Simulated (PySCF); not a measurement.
# [Er(C6H6)2]3+: forces at shaken geometries

How stiff is [Er(C6H6)2]3+? Its atoms are displaced at random by several amounts. It is a constructed species; whether it can be made isn't addressed.

Program: PySCF 2.14.0. Level of theory: BP86, Er lcecp-1-SVP with ECP57, C def2-SVP, H def2-SVP; scalar-relativistic core potentials, no spin–orbit coupling. These are calculated values, not measurements.

4 further runs of the same task are left out: 2 for a known fault of the program, 2 that didn't finish. Runs told in other sessions of the task aren't counted.

## (1) The system as given

25 atoms, charge 3, spin multiplicity 1.

Bond lengths: Er1–C2 2.758 Å, Er1–C3 2.763 Å, Er1–C4 2.762 Å, Er1–C5 2.753 Å, Er1–C6 2.748 Å, Er1–C7 2.747 Å, Er1–C14 2.755 Å, Er1–C15 2.746 Å, Er1–C16 2.745 Å, Er1–C17 2.756 Å, Er1–C18 2.764 Å, Er1–C19 2.764 Å, C2–C3 1.424 Å, C2–C7 1.423 Å, C2–H8 1.107 Å, C3–C4 1.424 Å, C3–H9 1.107 Å, C4–C5 1.424 Å and more. Angles: C2–Er1–C3 29.9°, C2–Er1–C4 53.1°, C2–Er1–C5 62.2°, C2–Er1–C6 53.2°, C2–Er1–C7 30.0°, C2–Er1–C14 116.0°, C2–Er1–C15 116.4°, C2–Er1–C16 135.0°, C2–Er1–C17 164.0°, C2–Er1–C18 162.5°, C2–Er1–C19 133.9°, C3–Er1–C4 29.9°, C3–Er1–C5 53.1°, C3–Er1–C6 62.2°, C3–Er1–C7 53.2°, C3–Er1–C14 144.9°, C3–Er1–C15 143.1°, C3–Er1–C16 146.5° and more.

Coordinates:

```xyz
25
C12H12Er
Er    0.0897    0.5847    0.0001
C     1.3503    0.2132    2.4246
C     0.3355    1.1775    2.6880
C    -1.0350    0.8345    2.5099
C    -1.3911   -0.4708    2.0664
C    -0.3764   -1.4346    1.8044
C     0.9950   -1.0913    1.9799
H     2.4122    0.4660    2.6061
H     0.6096    2.1773    3.0751
H    -1.8248    1.5693    2.7569
H    -2.4573   -0.7503    1.9765
H    -0.6553   -2.4651    1.5200
H     1.7811   -1.8532    1.8252
C     1.3571   -0.4910   -2.1966
C     0.3585   -1.4384   -1.8365
C    -1.0188   -1.0746   -1.8844
C    -1.3948    0.2348   -2.2948
C    -0.3951    1.1837   -2.6547
C     0.9805    0.8204   -2.6058
H     2.4232   -0.7860   -2.2049
H     0.6490   -2.4722   -1.5761
H    -1.7980   -1.8253   -1.6589
H    -2.4649    0.5032   -2.3773
H    -0.6894    2.1877   -3.0153
H     1.7547    1.5427   -2.9276
```

Formal oxidation states: Er +3. Each metal's 11 4f electrons lie in its core potential, so multiplicities, spins and levels count the valence alone. An earlier session relaxed this geometry at BP86, Er lcecp-1-SVP with ECP57, C def2-SVP, H def2-SVP (singlet, point group C1).

Its energy there is -501.391837 Eh.

## (2) Atoms moved at random, σ = 0.15 Å

run.py (the lines that set the calculation)

```python
mol = gto.M(atom='''
Er     0.14363     0.74446    -0.13610
C      1.14110     0.33515     2.30080
C      0.30011     1.42482     2.76974
C     -1.00534     1.05046     2.56419
C     -1.49548    -0.47184     2.06146
C     -0.37163    -1.56312     1.71786
C      1.03492    -0.94421     1.76443
H      2.15513     0.42716     2.77424
H      0.63818     2.19366     3.08064
H     -1.73157     1.78500     2.73129
H     -2.29748    -0.80465     1.86130
H     -0.65407    -2.29140     1.66319
H      1.96636    -1.89252     1.53228
C      1.26963    -0.60184    -2.43242
C      0.21342    -1.64034    -1.85112
C     -1.12376    -1.29447    -1.86071
C     -1.51178     0.11211    -2.06629
C     -0.08105     1.10735    -2.44941
C      0.94549     0.91660    -2.67708
H      2.40441    -0.79682    -2.10167
H      0.53318    -2.49116    -1.58790
H     -1.73386    -2.07757    -1.60346
H     -2.34138     0.57340    -2.31208
H     -0.47053     2.00280    -2.85355
H      1.66805     1.53921    -2.88962''',
    basis={'Er': 'lcecp-1-SVP', 'C': 'def2-SVP', 'H': 'def2-SVP'},
    ecp={'Er': 'lcecp-1-SVP'},
    charge=3, spin=0)
mf = dft.RKS(mol, xc='B88,P86')
mf.grids.atom_grid = (50, 194)  # f atoms: unpruned, at least (60, 302)
mf = mf.density_fit()  # fitting sets: Er AutoAux, C def2-universal-JKFIT, H def2-universal-JKFIT
mf.conv_tol = 1e-08; mf.max_cycle = 55
mf.kernel(dm0)  # dm0: the density of the relaxed state
```

Started as:

```
> OMP_NUM_THREADS=8 python run.py
```

The program printed:

```text
init E= -500.718835500597
  HOMO = -0.762513057352898  LUMO = -0.696581629610002  gap/eV = 1.79409
cycle= 1 E= -500.461074527841  delta_E= 0.258  |g|= 0.878  |ddm|= 3.75
  HOMO = -0.61012513666048  LUMO = -0.559047367453498  gap/eV = 1.38990
cycle= 2 E= -499.258992790535  delta_E=  1.2  |g|= 2.09  |ddm|= 3.98
  HOMO = -0.686599190390891  LUMO = -0.612456526077871  gap/eV = 2.01752
cycle= 3 E= -500.638138054362  delta_E= -1.38  |g|= 0.411  |ddm|= 2.93
  HOMO = -0.698357164357873  LUMO = -0.624691991881212  gap/eV = 2.00453
cycle= 4 E= -500.663095434297  delta_E= -0.025  |g|= 0.285  |ddm|= 0.884
  HOMO = -0.698263352663933  LUMO = -0.626712085531917  gap/eV = 1.94701
cycle= 5 E= -500.681079808047  delta_E= -0.018  |g|= 0.163  |ddm|= 0.529
  HOMO = -0.698828452558436  LUMO = -0.625066784647615  gap/eV = 2.00716
cycle= 6 E= -500.688759296015  delta_E= -0.00768  |g|= 0.0478  |ddm|= 0.227
  HOMO = -0.698052855588761  LUMO = -0.624324872848591  gap/eV = 2.00624
cycle= 7 E= -500.689364514347  delta_E= -0.000605  |g|= 0.0209  |ddm|= 0.0806
  HOMO = -0.697719227862759  LUMO = -0.624465907599236  gap/eV = 1.99332
cycle= 8 E= -500.689491996175  delta_E= -0.000127  |g|= 0.00524  |ddm|= 0.0277
  HOMO = -0.697919728681461  LUMO = -0.624654171964677  gap/eV = 1.99366
cycle= 9 E= -500.689498197214  delta_E= -6.2e-06  |g|= 0.00228  |ddm|= 0.00834
  HOMO = -0.697958322378751  LUMO = -0.624607703665333  gap/eV = 1.99597
cycle= 10 E= -500.689499426812  delta_E= -1.23e-06  |g|= 0.00114  |ddm|= 0.00386
  HOMO = -0.697928879909718  LUMO = -0.62458811415315  gap/eV = 1.99570
cycle= 11 E= -500.689499803611  delta_E= -3.77e-07  |g|= 0.00035  |ddm|= 0.00187
  HOMO = -0.697919613920266  LUMO = -0.624590475966642  gap/eV = 1.99539
cycle= 12 E= -500.689499838061  delta_E= -3.44e-08  |g|= 7.5e-05  |ddm|= 0.000461
  HOMO = -0.697923229474066  LUMO = -0.624591373955761  gap/eV = 1.99546
cycle= 13 E= -500.689499839263  delta_E= -1.2e-09  |g|= 4.48e-05  |ddm|= 0.000158
  HOMO = -0.697923553133702  LUMO = -0.624594431455556  gap/eV = 1.99539
Extra cycle  E= -500.689499835428  delta_E= 3.84e-09  |g|= 0.000118  |ddm|= 0.00023
converged SCF energy = -500.689499835428
```

It took 30 s on 8 threads of Arm Neoverse V1, shared host.

Read off: E = -500.689500 Eh (+19.112 eV from the relaxed state), HOMO -18.99 eV, LUMO -17.00 eV, Mulliken charge on Er1 +1.13 e, largest force component 38.388 eV/Å. 

```
atom       Fx       Fy  Fz (eV/Å)
 Er1   -0.434   -0.875      1.831
  C2    4.074    1.011      2.343
  C3   -4.446  -14.330     -6.495
  C4   -2.272   -4.156     -1.908
  C5   17.708    5.302      2.435
  C6    9.459   33.574      3.864
  C7   -2.017   -5.635     -0.694
  H8    0.333    0.412     -0.994
  H9    4.718   11.135      4.766
 H10   -2.275    1.131      0.492
 H11  -12.951   -4.000     -2.248
 H12   -9.800  -27.597     -2.867
 H13   -2.227    3.389      0.939
 C14    1.052   -1.573      3.822
 C15    2.357   11.182     -4.524
 C16   -0.732    5.336     -0.738
 C17    9.763   -4.086      0.787
 C18  -38.388    6.390      5.306
 C19   30.103  -15.148     -4.746
 H20   -1.949   -0.222     -1.301
 H21    2.936   -7.563      2.169
 H22   -2.809   -2.141      0.605
 H23   -5.347    2.566     -1.091
 H24   -1.496    2.304      0.224
 H25    4.640    3.594     -1.977
```

## (3) Atoms moved at random, σ = 0.03 Å

run.py (the lines that set the calculation)

```python
mol = gto.M(atom='''
Er     0.10314     0.63372     0.01743
C      1.32146     0.22655     2.44362
C      0.34247     1.18678     2.69457
C     -1.03088     0.81469     2.53002
C     -1.36033    -0.45759     2.05000
C     -0.42540    -1.43206     1.83559
C      0.98785    -1.08126     1.98081
H      2.31259     0.50163     2.62441
H      0.61952     2.18003     3.07630
H     -1.83947     1.53969     2.74986
H     -2.42771    -0.74575     1.98445
H     -0.63600    -2.46127     1.55475
H      1.81293    -1.84744     1.78742
C      1.37070    -0.45417    -2.19126
C      0.33151    -1.45415    -1.82341
C     -1.00882    -1.10748    -1.90342
C     -1.39488     0.26341    -2.34106
C     -0.41023     1.20039    -2.63775
C      0.98128     0.78750    -2.60176
H      2.43568    -0.77223    -2.19543
H      0.63017    -2.48075    -1.60934
H     -1.74780    -1.88404    -1.65629
H     -2.45499     0.49782    -2.37316
H     -0.68308     2.14049    -3.08847
H      1.76599     1.54776    -2.90787''',
    basis={'Er': 'lcecp-1-SVP', 'C': 'def2-SVP', 'H': 'def2-SVP'},
    ecp={'Er': 'lcecp-1-SVP'},
    charge=3, spin=0)
mf = dft.RKS(mol, xc='B88,P86')
mf.grids.atom_grid = (50, 194)  # f atoms: unpruned, at least (60, 302)
mf = mf.density_fit()  # fitting sets: Er AutoAux, C def2-universal-JKFIT, H def2-universal-JKFIT
mf.conv_tol = 1e-08; mf.max_cycle = 55
mf.kernel(dm0)  # dm0: the density of the relaxed state
```

Started as:

```
> OMP_NUM_THREADS=8 python run.py
```

The program printed:

```text
init E= -501.401331434736
  HOMO = -0.729545218656012  LUMO = -0.603937555377789  gap/eV = 3.41796
cycle= 1 E= -501.366429373341  delta_E= 0.0349  |g|= 0.0991  |ddm|=  0.7
  HOMO = -0.728306861467421  LUMO = -0.608501088462045  gap/eV = 3.26008
cycle= 2 E= -501.357402090426  delta_E= 0.00903  |g|= 0.201  |ddm|= 0.429
  HOMO = -0.732259829878675  LUMO = -0.608264037058778  gap/eV = 3.37410
cycle= 3 E= -501.368951430239  delta_E= -0.0115  |g|= 0.0375  |ddm|= 0.297
  HOMO = -0.732353340426125  LUMO = -0.608106957459079  gap/eV = 3.38092
cycle= 4 E= -501.369308213134  delta_E= -0.000357  |g|= 0.0152  |ddm|= 0.0695
  HOMO = -0.73224092569054  LUMO = -0.608028764201727  gap/eV = 3.37999
cycle= 5 E= -501.36937346689  delta_E= -6.53e-05  |g|= 0.00173  |ddm|= 0.0208
  HOMO = -0.73224071270556  LUMO = -0.608044531585686  gap/eV = 3.37955
cycle= 6 E= -501.36937406311  delta_E= -5.96e-07  |g|= 0.00106  |ddm|= 0.00342
  HOMO = -0.732243502062042  LUMO = -0.608038586782477  gap/eV = 3.37979
cycle= 7 E= -501.369374405589  delta_E= -3.42e-07  |g|= 0.0002  |ddm|= 0.0016
  HOMO = -0.732242765101853  LUMO = -0.608036479671109  gap/eV = 3.37983
cycle= 8 E= -501.369374415285  delta_E= -9.7e-09  |g|= 8.17e-05  |ddm|= 0.00039
  HOMO = -0.732242401033757  LUMO = -0.608038297211978  gap/eV = 3.37977
Extra cycle  E= -501.369374410295  delta_E= 4.99e-09  |g|= 0.000153  |ddm|= 0.000301
converged SCF energy = -501.369374410295
```

Run time: 25 s. Hardware: 8 threads of Arm Neoverse V1, shared host.

Result: E = -501.369374 Eh (+0.611 eV from the relaxed state), HOMO -19.93 eV, LUMO -16.55 eV, Mulliken charge on Er1 +1.13 e, largest force component 3.658 eV/Å. 

```csv
atom,Fx,Fy,Fz (eV/Å)
Er1,-0.098,-0.296,-0.228
C2,-1.070,-1.294,-0.689
C3,-1.441,0.216,0.190
C4,0.441,1.397,0.017
C5,-2.444,0.099,0.459
C6,3.658,-0.600,-0.446
C7,-0.226,-0.635,-0.137
H8,2.433,0.388,0.320
H9,0.000,0.201,0.116
H10,0.068,-0.019,0.068
H11,-0.052,0.156,-0.072
H12,-0.482,-0.483,-0.141
H13,-0.847,0.683,0.284
C14,-0.530,-3.023,0.990
C15,1.896,1.322,-0.672
C16,-0.849,1.712,-0.215
C17,0.247,-2.260,1.253
C18,1.104,-1.089,-0.348
C19,-0.020,2.987,-0.581
H20,-0.158,0.119,-0.002
H21,0.189,-0.430,0.244
H22,-0.416,0.117,-0.140
H23,-0.650,0.225,-0.241
H24,-0.183,1.075,-0.130
H25,-0.568,-0.570,0.103
```

## (4) Atoms moved at random, σ = 0.03 Å

run.py (the lines that set the calculation)

```python
mol = gto.M(atom='''
Er     0.10555     0.51577    -0.01599
C      1.34865     0.26857     2.41570
C      0.32002     1.17838     2.64243
C     -1.00565     0.85294     2.49152
C     -1.36500    -0.44898     2.03240
C     -0.44489    -1.46698     1.78492
C      1.01425    -1.05261     2.00189
H      2.44354     0.42919     2.63554
H      0.62988     2.15307     3.05908
H     -1.76832     1.58015     2.72419
H     -2.48087    -0.79756     2.00687
H     -0.64386    -2.47870     1.52447
H      1.76088    -1.89345     1.82726
C      1.38936    -0.49079    -2.22262
C      0.33086    -1.44288    -1.86806
C     -1.02001    -1.03841    -1.88059
C     -1.40142     0.26441    -2.19834
C     -0.37398     1.18520    -2.60611
C      0.98947     0.85456    -2.64124
H      2.37075    -0.81623    -2.24693
H      0.65667    -2.42730    -1.54292
H     -1.81428    -1.78353    -1.61698
H     -2.47513     0.53081    -2.35276
H     -0.68212     2.13821    -3.02405
H      1.71135     1.52840    -2.92971''',
    basis={'Er': 'lcecp-1-SVP', 'C': 'def2-SVP', 'H': 'def2-SVP'},
    ecp={'Er': 'lcecp-1-SVP'},
    charge=3, spin=0)
mf = dft.RKS(mol, xc='B88,P86')
mf.grids.atom_grid = (50, 194)  # f atoms: unpruned, at least (60, 302)
mf = mf.density_fit()  # fitting sets: Er AutoAux, C def2-universal-JKFIT, H def2-universal-JKFIT
mf.conv_tol = 1e-08; mf.max_cycle = 55
mf.kernel(dm0)  # dm0: the density of the relaxed state
```

Started as:

```
> OMP_NUM_THREADS=8 python run.py
```

The program printed:

```text
init E= -501.407395660354
  HOMO = -0.73098781485827  LUMO = -0.612056443427009  gap/eV = 3.23629
cycle= 1 E= -501.345449449076  delta_E= 0.0619  |g|= 0.173  |ddm|= 0.86
  HOMO = -0.7218530058481  LUMO = -0.614216040295165  gap/eV = 2.92895
cycle= 2 E= -501.306163087909  delta_E= 0.0393  |g|= 0.399  |ddm|= 0.782
  HOMO = -0.731750139688952  LUMO = -0.615792134655441  gap/eV = 3.15538
cycle= 3 E= -501.354235778825  delta_E= -0.0481  |g|= 0.0533  |ddm|= 0.56
  HOMO = -0.733233457365509  LUMO = -0.615353315377987  gap/eV = 3.20768
cycle= 4 E= -501.354895512528  delta_E= -0.00066  |g|= 0.0257  |ddm|= 0.105
  HOMO = -0.733009190718002  LUMO = -0.615494349201985  gap/eV = 3.19774
cycle= 5 E= -501.355078034797  delta_E= -0.000183  |g|= 0.00503  |ddm|= 0.0372
  HOMO = -0.732966568510458  LUMO = -0.615497385326956  gap/eV = 3.19650
cycle= 6 E= -501.355084441026  delta_E= -6.41e-06  |g|= 0.00225  |ddm|= 0.00905
  HOMO = -0.73297942823276  LUMO = -0.615472239672159  gap/eV = 3.19753
cycle= 7 E= -501.355085944859  delta_E= -1.5e-06  |g|= 0.000483  |ddm|= 0.00332
  HOMO = -0.732986966840508  LUMO = -0.615476039821345  gap/eV = 3.19764
cycle= 8 E= -501.355085999339  delta_E= -5.45e-08  |g|= 0.000198  |ddm|= 0.00082
  HOMO = -0.732985405240749  LUMO = -0.615478898153827  gap/eV = 3.19751
cycle= 9 E= -501.355086009606  delta_E= -1.03e-08  |g|= 7.02e-05  |ddm|= 0.000361
  HOMO = -0.732984608163688  LUMO = -0.615477655878038  gap/eV = 3.19753
cycle= 10 E= -501.355086010981  delta_E= -1.37e-09  |g|= 2.19e-05  |ddm|= 0.000124
  HOMO = -0.732983534119626  LUMO = -0.615477102245887  gap/eV = 3.19751
Extra cycle  E= -501.355086010154  delta_E= 8.27e-10  |g|= 5.65e-05  |ddm|= 0.000105
converged SCF energy = -501.355086010154
```

Run time: 27 s. Hardware: 8 threads of Arm Neoverse V1, shared host.

Read off: E = -501.355086 Eh (+1.000 eV from the relaxed state), HOMO -19.95 eV, LUMO -16.75 eV, Mulliken charge on Er1 +1.09 e, largest force component 4.479 eV/Å. 

```
atom      Fx      Fy  Fz (eV/Å)
 Er1   0.155   0.427      0.225
  C2   1.503  -2.438     -0.280
  C3   1.369   1.792      0.918
  C4  -0.946  -1.017     -0.697
  C5  -3.142  -1.155      0.302
  C6   4.183   2.769      0.899
  C7  -1.796  -1.906     -0.892
  H8  -0.713   0.429     -0.115
  H9  -0.249   0.256     -0.054
 H10  -0.750   0.546      0.226
 H11   1.410   0.944     -0.052
 H12  -0.586  -1.353     -0.340
 H13  -0.293   0.974      0.336
 C14  -4.479   0.993     -0.171
 C15   1.848   1.622     -0.142
 C16  -0.944  -1.501      0.730
 C17   0.234   0.886     -1.291
 C18  -0.849  -0.172     -0.235
 C19  -1.230  -3.787      1.709
 H20   2.807  -0.741     -0.049
 H21  -0.095  -0.746     -0.076
 H22   0.334   0.212     -0.205
 H23   0.306   0.030      0.352
 H24  -0.209   0.814     -0.048
 H25   2.133   2.120     -1.049
```

## (5) Results

| σ (Å) | energy rise (eV) | harmonic estimate −½ F·u (eV) | largest force component (eV/Å) |
| --- | --- | --- | --- |
| 0.15 | 19.112 | 20.710 | 38.39 |
| 0.03 | 0.611 | 0.610 | 3.66 |
| 0.03 | 1.000 | 0.996 | 4.48 |

Every displacement raises the energy. For a harmonic well the rise equals −½ F·u; the two differ by at most 8 % here (a move with σ = 0.15 Å), from anharmonicity, the grid and the small forces left at the relaxed point. The largest moves cost over 1 eV, far outside the harmonic range, so agreement there can come from errors that cancel between squeezed and stretched bonds. The bases are small and lack diffuse functions. Spin–orbit coupling is left out. The core potential fixes the 4f count, so no charge can pass from the ligands into that shell.
